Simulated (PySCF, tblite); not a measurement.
# C6H10As radical: geometry, infrared bands and EPR parameters

What infrared bands and EPR parameters should C6H10As radical (`C1CC1C1C[As]C1`) show?

Computed with tblite 0.8.0 and PySCF 2.14.0, with density-fitted response routines of our own, on a single molecule in the gas phase. Atoms count from 0, in the outputs and in this text.

## 1. Starting geometry

17 atoms, charge 0, multiplicity 2; geometry from: force field or distance geometry start.

Bonds of the start (Å): C0–C1 1.52, C1–C2 1.50, C2–C3 1.54, C3–C4 1.52, C4–As5 1.97, As5–C6 1.97, C2–C0 1.52, C6–C3 1.52, C0–H7 1.12, C0–H8 1.11, C1–H9 1.10, C1–H10 1.12, C2–H11 1.11, C3–H12 1.13, C4–H13 1.12, C4–H14 1.10, C6–H15 1.10, C6–H16 1.12.

## 2. Relaxing the molecule with GFN2-xTB

The job: settings as JSON, then the geometry in Å.

```
{"job": {"kind": "relax", "xc": "GFN2-xTB", "basis": "xTB"}, "charge": 0, "multiplicity": 2}
C      1.779700     0.561300     0.697200
C      1.819600    -0.780600    -0.011800
C      0.736000     0.205000    -0.345200
C     -0.665300    -0.128800     0.201300
C     -1.500700    -0.941600    -0.777400
As    -2.930500     0.399300    -0.998700
C     -1.579100     1.088100     0.262200
H      1.446800     0.516200     1.761900
H      2.548400     1.279300     0.352000
H      2.624300    -0.866800    -0.759300
H      1.522900    -1.642500     0.639200
H      0.832400     0.718300    -1.327100
H     -0.632300    -0.646500     1.208700
H     -0.981300    -1.130800    -1.754600
H     -1.898200    -1.865800    -0.330900
H     -1.112800     2.017100    -0.107200
H     -2.016700     1.230900     1.279900
```

Launch:

```console
$ OMP_NUM_THREADS=1 python probes_run.py task.json out
```

The driver reads the jobs from task.json and runs them one after another.

Output:

```text
step      E/eV     max force
  0    -549.93218    1.436
  1    -550.10542    0.969
  2    -550.24315    0.617
  3    -550.28154    0.426
  4    -550.31524    0.377
  5    -550.32993    0.325
  6    -550.33988    0.205
  7    -550.34289    0.124
  8    -550.34457    0.086
  9    -550.34574    0.086
 10    -550.34658    0.089
 11    -550.34727    0.071
 12    -550.34801    0.060
 13    -550.34869    0.067
 14    -550.34926    0.074
 15    -550.34979    0.073
 16    -550.35036    0.061
 17    -550.35089    0.069
 18    -550.35126    0.047
 19    -550.35152    0.034
 20    -550.35174    0.033
 21    -550.35190    0.033
 22    -550.35201    0.025
 23    -550.35209    0.020
 24    -550.35216    0.022
 25    -550.35224    0.022
 26    -550.35229    0.018
 27    -550.35233    0.017
 28    -550.35236    0.015
 29    -550.35238    0.013
 30    -550.35241    0.013
 31    -550.35243    0.009
```

The steps of the relaxation:

| step | energy from step 0 (eV) | largest force (eV/Å) |
| --- | --- | --- |
| 0 | 0.0000 | 1.4363 |
| 1 | -0.1732 | 0.9692 |
| 2 | -0.3110 | 0.6171 |
| 3 | -0.3494 | 0.4255 |
| 4 | -0.3831 | 0.3769 |
| 5 | -0.3977 | 0.3250 |
| 6 | -0.4077 | 0.2049 |
| 7 | -0.4107 | 0.1239 |
| 8 | -0.4124 | 0.0855 |
| 9 | -0.4136 | 0.0863 |
| 10 | -0.4144 | 0.0889 |
| 11 | -0.4151 | 0.0708 |
| 12 | -0.4158 | 0.0596 |
| 13 | -0.4165 | 0.0672 |
| 14 | -0.4171 | 0.0738 |
| 15 | -0.4176 | 0.0727 |
| 16 | -0.4182 | 0.0608 |
| 17 | -0.4187 | 0.0691 |
| 18 | -0.4191 | 0.0467 |
| 19 | -0.4193 | 0.0341 |
| 20 | -0.4196 | 0.0327 |
| 21 | -0.4197 | 0.0334 |
| 22 | -0.4198 | 0.0247 |
| 23 | -0.4199 | 0.0201 |
| 24 | -0.4200 | 0.0218 |
| 25 | -0.4201 | 0.0220 |
| 26 | -0.4201 | 0.0184 |
| 27 | -0.4202 | 0.0167 |
| 28 | -0.4202 | 0.0154 |
| 29 | -0.4202 | 0.0135 |
| 30 | -0.4202 | 0.0135 |
| 31 | -0.4203 | 0.0086 |

Close pairs (by a distance rule), those that changed most:

| bond | before (Å) | after (Å) | change (Å) |
| --- | --- | --- | --- |
| C1–H10 | 1.120 | 1.080 | -0.040 |
| C3–H12 | 1.133 | 1.094 | -0.039 |
| C0–H7 | 1.116 | 1.080 | -0.036 |
| C2–C3 | 1.541 | 1.507 | -0.034 |
| C4–H13 | 1.123 | 1.091 | -0.031 |
| C0–H8 | 1.107 | 1.080 | -0.027 |
| C2–H11 | 1.112 | 1.086 | -0.026 |
| C6–H16 | 1.117 | 1.091 | -0.026 |

The final coordinates are the input of the step that follows.

## 3. Infrared spectrum with GFN2-xTB

The job: settings as JSON, then the geometry in Å.

```
{"job": {"kind": "ir", "xc": "GFN2-xTB", "basis": "xTB"}, "charge": 0, "multiplicity": 2}
C      1.770552     0.555215     0.689333
C      1.820319    -0.774260    -0.001229
C      0.697783     0.176833    -0.286467
C     -0.696802    -0.127027     0.195820
C     -1.505296    -0.963695    -0.812157
As    -2.931966     0.411293    -1.011562
C     -1.587308     1.126351     0.271351
H      1.516950     0.573102     1.738978
H      2.488015     1.310347     0.404900
H      2.572051    -0.932694    -0.759890
H      1.600295    -1.657124     0.580535
H      0.713265     0.677844    -1.249961
H     -0.628045    -0.627546     1.166459
H     -0.947992    -1.170808    -1.727393
H     -1.843906    -1.920783    -0.411865
H     -1.073501     2.026870    -0.069436
H     -1.971411     1.328111     1.272675
```

Output:

```text
mode    cm-1     km/mol
  1     -56.9      1.38
  2      61.0      0.06
  3     192.1      0.07
  4     267.2      2.17
  5     306.0      1.72
  6     449.0      1.28
  7     503.8     17.84
  8     584.0     48.43
  9     650.7      1.56
 10     695.5     21.89
 11     735.1     12.61
 12     795.4      0.41
 13     841.5      1.27
 14     861.3      0.94
 15     985.5      0.40
 16     989.2      4.34
 17    1010.3      3.82
 18    1014.7      0.05
 19    1051.5      2.07
 20    1070.9      0.18
 21    1077.2      0.42
 22    1098.9      0.08
 23    1112.6      0.04
 24    1148.9     12.79
 25    1158.1      0.30
 26    1167.8      0.09
 27    1218.2      0.83
 28    1253.8      2.44
 29    1268.9      0.63
 30    1275.6      2.68
 31    1406.5      0.16
 32    1443.8      0.20
 33    1444.3      0.06
 34    1447.3      1.33
 35    1495.4      0.35
 36    2922.3     14.92
 37    2935.4      0.84
 38    2942.9    113.82
 39    2956.8      9.08
 40    2957.9     82.13
 41    3010.1     53.62
 42    3083.2      0.56
 43    3083.8     20.82
 44    3084.5     41.04
 45    3102.6     82.74
```

Which atoms move in the most intense modes:

| cm⁻¹ | km/mol | atoms |
| --- | --- | --- |
| 584 | 48.4 | C4 33 %, C6 33 %, As5 11 % |
| 696 | 21.9 | C6 21 %, C4 21 %, H15 16 %, H13 16 % |
| 2943 | 113.8 | H12 28 %, H15 24 %, H13 23 % |
| 2958 | 82.1 | H15 30 %, H16 27 %, H13 21 %, H14 18 % |
| 3010 | 53.6 | H11 91 % |
| 3084 | 20.8 | H7 41 %, H8 30 %, H9 14 %, H10 10 % |
| 3084 | 41.0 | H9 42 %, H10 27 %, H8 18 % |
| 3103 | 82.7 | H9 24 %, H8 22 %, H10 22 %, H7 21 % |

## 4. g tensor and hyperfine couplings: B3LYP/def2-TZVP-core+pcH-1

Same as in step 3 but for these lines:

```diff
@@ -1,2 +1,2 @@
-{"job": {"kind": "ir", "xc": "GFN2-xTB", "basis": "xTB"}, "charge": 0, "multiplicity": 2}
+{"job": {"kind": "epr", "basis": "pcH-1"}, "charge": 0, "multiplicity": 2}
 C      1.770552     0.555215     0.689333
```

With the program's defaults for keys left out, this is: UKS B3LYP, def2-TZVP-core on As, pcH-1 on C H, non-relativistic, mean-field spin-orbit, GIAO.

Output:

```text
UKS, coarse grid
  cycle   1  E = -2470.43548587  |g| = 1.39e+00
  cycle   2  E = -2470.34829902  |g| = 8.13e-01
  cycle   3  E = -2470.44255585  |g| = 4.77e-01
  cycle   4  E = -2470.53178698  |g| = 9.33e-02
  cycle   5  E = -2470.53602165  |g| = 2.03e-02
  cycle   6  E = -2470.53619520  |g| = 5.64e-03
  cycle   7  E = -2470.53621442  |g| = 9.25e-04
  cycle   8  E = -2470.53621578  |g| = 3.76e-04
UKS, final grid
  cycle   1  E = -2470.53619696  |g| = 3.32e-04
  cycle   2  E = -2470.53619695  |g| = 4.32e-04
  cycle   3  E = -2470.53619701  |g| = 4.85e-05
  cycle   4  E = -2470.53619701  |g| = 2.98e-05
E = -2470.53619701 Eh   <S^2> = 0.7536 (exact 0.7500)
g shifts (ppm)      1          2          3
  rmc          -178       -178       -178
  gc            -28         39         27
  oz_so         670      27275      86659
  total         464      27137      86508
hyperfine (MHz)  atom isotope    a_iso     a_fc   dipolar eigenvalues
    0   13C      -0.13      -0.13     -0.14     -0.12      0.25
    1   13C      -0.13      -0.13     -0.14     -0.12      0.25
    2   13C      -1.15      -1.16     -0.30     -0.26      0.56
    3   13C       1.80       1.73     -0.78     -0.48      1.27
    4   13C     -16.01     -16.86     -2.61     -0.66      3.27
    5  75As     -16.32       7.12   -284.19   -267.41    551.60
    6   13C     -16.01     -16.86     -2.61     -0.66      3.27
    7    1H       0.02       0.01     -0.51     -0.49      0.99
    8    1H      -0.01      -0.01     -0.42     -0.41      0.83
    9    1H      -0.01      -0.01     -0.42     -0.41      0.83
   10    1H       0.02       0.01     -0.51     -0.49      0.99
   11    1H       0.11       0.11     -1.56     -1.40      2.96
   12    1H      -1.24      -1.29     -1.63     -1.60      3.23
   13    1H      54.66      54.62     -3.19     -2.10      5.29
   14    1H      53.11      53.06     -3.14     -2.07      5.22
   15    1H      54.64      54.60     -3.18     -2.10      5.29
   16    1H      53.14      53.10     -3.14     -2.07      5.22
```

Run time: 4.2 min. Hardware: 1 thread of Arm Neoverse V2, shared host; peak memory 1.4 GiB.

Principal g values 2.00278, 2.02946, 2.08883; g(iso) = 2.04036, against 2.00232 for a free electron.

Hyperfine couplings; where a row names several nuclei, a(iso) is their mean (it holds for fast rotation or exchange) and the dipolar term the largest among them:

| nuclei | isotope | a(iso) (MHz) | a(iso) (G, at g = 2.0023) | largest dipolar term (MHz) |
| --- | --- | --- | --- | --- |
| H13, H15 | 1H | 54.6 | 19.5 | 5.3 |
| H14, H16 | 1H | 53.1 | 19.0 | 5.2 |
| As5 | 75As | -16.3 | -5.8 | 551.6 |
| C4, C6 | 13C | -16.0 | -5.7 | 3.3 |
| C3 | 13C | 1.8 | 0.6 | 1.3 |
| H12 | 1H | -1.2 | -0.4 | 3.2 |
| C2 | 13C | -1.1 | -0.4 | 0.6 |
| C0, C1 | 13C | -0.1 | 0.0 | 0.3 |
| H11 | 1H | 0.1 | 0.0 | 3.0 |
| H7, H10 | 1H | 0.0 | 0.0 | 1.0 |
| H8, H9 | 1H | 0.0 | 0.0 | 0.8 |

Mulliken spin populations:

C0 0.00; C1 0.00; C2 0.00; C3 0.01; C4 -0.05; As5 1.02; C6 -0.05; H7 0.00; H8 0.00; H9 0.00; H10 0.00; H11 0.00; H12 0.00; H13 0.02; H14 0.02; H15 0.02; H16 0.02

In first order the couplings over 0.8 MHz of 1H, 75As give 72 distinct lines over 94.8 G, if the averaged nuclei exchange fast; the same motion can average rows kept apart here too.

The fields below are evaluated on a grid from the run's orbitals.

ELF in a plane through or near 6 of the atoms.

Values, 10 rows by 14 columns:
```
0.00 0.00 0.00 0.00 0.00 0.00 0.00 0.00 0.00 0.00 0.00 0.00 0.00 0.00
0.00 0.00 0.00 0.00 0.00 0.00 0.00 0.00 0.02 0.01 0.00 0.00 0.00 0.00
0.00 0.00 0.00 0.22 0.33 0.04 0.00 0.21 0.94 0.37 0.02 0.00 0.00 0.00
0.00 0.00 0.17 0.97 0.99 0.43 0.11 0.13 0.99 0.73 0.26 0.18 0.19 0.02
0.00 0.00 0.03 0.58 0.85 0.66 0.64 0.26 0.41 0.75 0.24 0.45 0.87 0.45
0.00 0.00 0.01 0.09 0.34 0.48 0.18 0.58 0.25 0.36 0.61 0.27 0.89 0.58
0.00 0.00 0.18 0.97 1.00 0.61 0.39 0.04 0.84 0.70 0.58 0.54 0.60 0.14
0.00 0.00 0.05 0.85 0.91 0.17 0.02 0.29 0.99 0.66 0.08 0.03 0.03 0.00
0.00 0.00 0.00 0.01 0.03 0.01 0.00 0.06 0.44 0.09 0.01 0.00 0.00 0.00
0.00 0.00 0.00 0.00 0.00 0.00 0.00 0.00 0.00 0.00 0.00 0.00 0.00 0.00
```
The map spans 11.3 Å across and 8.9 Å up, centred on the molecule. Atoms in the plane (x, y in Å): C2 (-0.6, 0.0), As5 (3.1, 0.0), H8 (-2.5, 1.3), H9 (-2.5, -1.3), H13 (1.1, -1.8), H15 (1.2, 1.8).

On the surface of density 0.002 e/bohr³ the electrostatic potential runs from -0.49 V near As5 to 0.69 V near H7.

The spin density lies nearest to As5 82 %.

## 5. Outcome

| quantity | value |
| --- | --- |
| strongest single infrared mode (GFN2-xTB) | 2943 cm⁻¹, 114 km/mol |
| zero-point energy (GFN2-xTB) | 88.9 kcal/mol |
| g(iso) (B3LYP) | 2.04036 |
| ⟨S²⟩ | 0.754 (exact 0.75) |
| largest a(iso) (averaged by class) | 1H on H13, H15, 54.6 MHz |
| potential on the surface of density 0.002 e/bohr³, 1st and 99th percentile | -0.49 V and 0.69 V |

**Reading.** The optimisation took 31 steps and gained 0.420 eV; among the close pairs (by a distance rule), C1–H10 changed most, from 1.120 to 1.080 Å. The lowest mode is imaginary (57i cm⁻¹), so the xTB geometry is not a minimum: the zero-point energy counts the real modes alone, and all values at this geometry belong to a saddle point. The strongest single mode, at 2943 cm⁻¹, has its largest shares on H12, H15 and H13 (the list is cut at 3 atoms). Unscaled tight-binding wavenumbers are off by several per cent, some by more. Its intensities can rank the bands wrongly. Most of the unpaired spin sits on As5 (1.02 e). The isotropic g lies 38.0 ppt above the free-electron value. The hyperfine terms hold no scalar relativity, which the heavier nuclei need. These values are for one conformer; the search (at its own cheap level) found 1 more, at 0.21 kcal/mol, and measured spectra average over such forms.
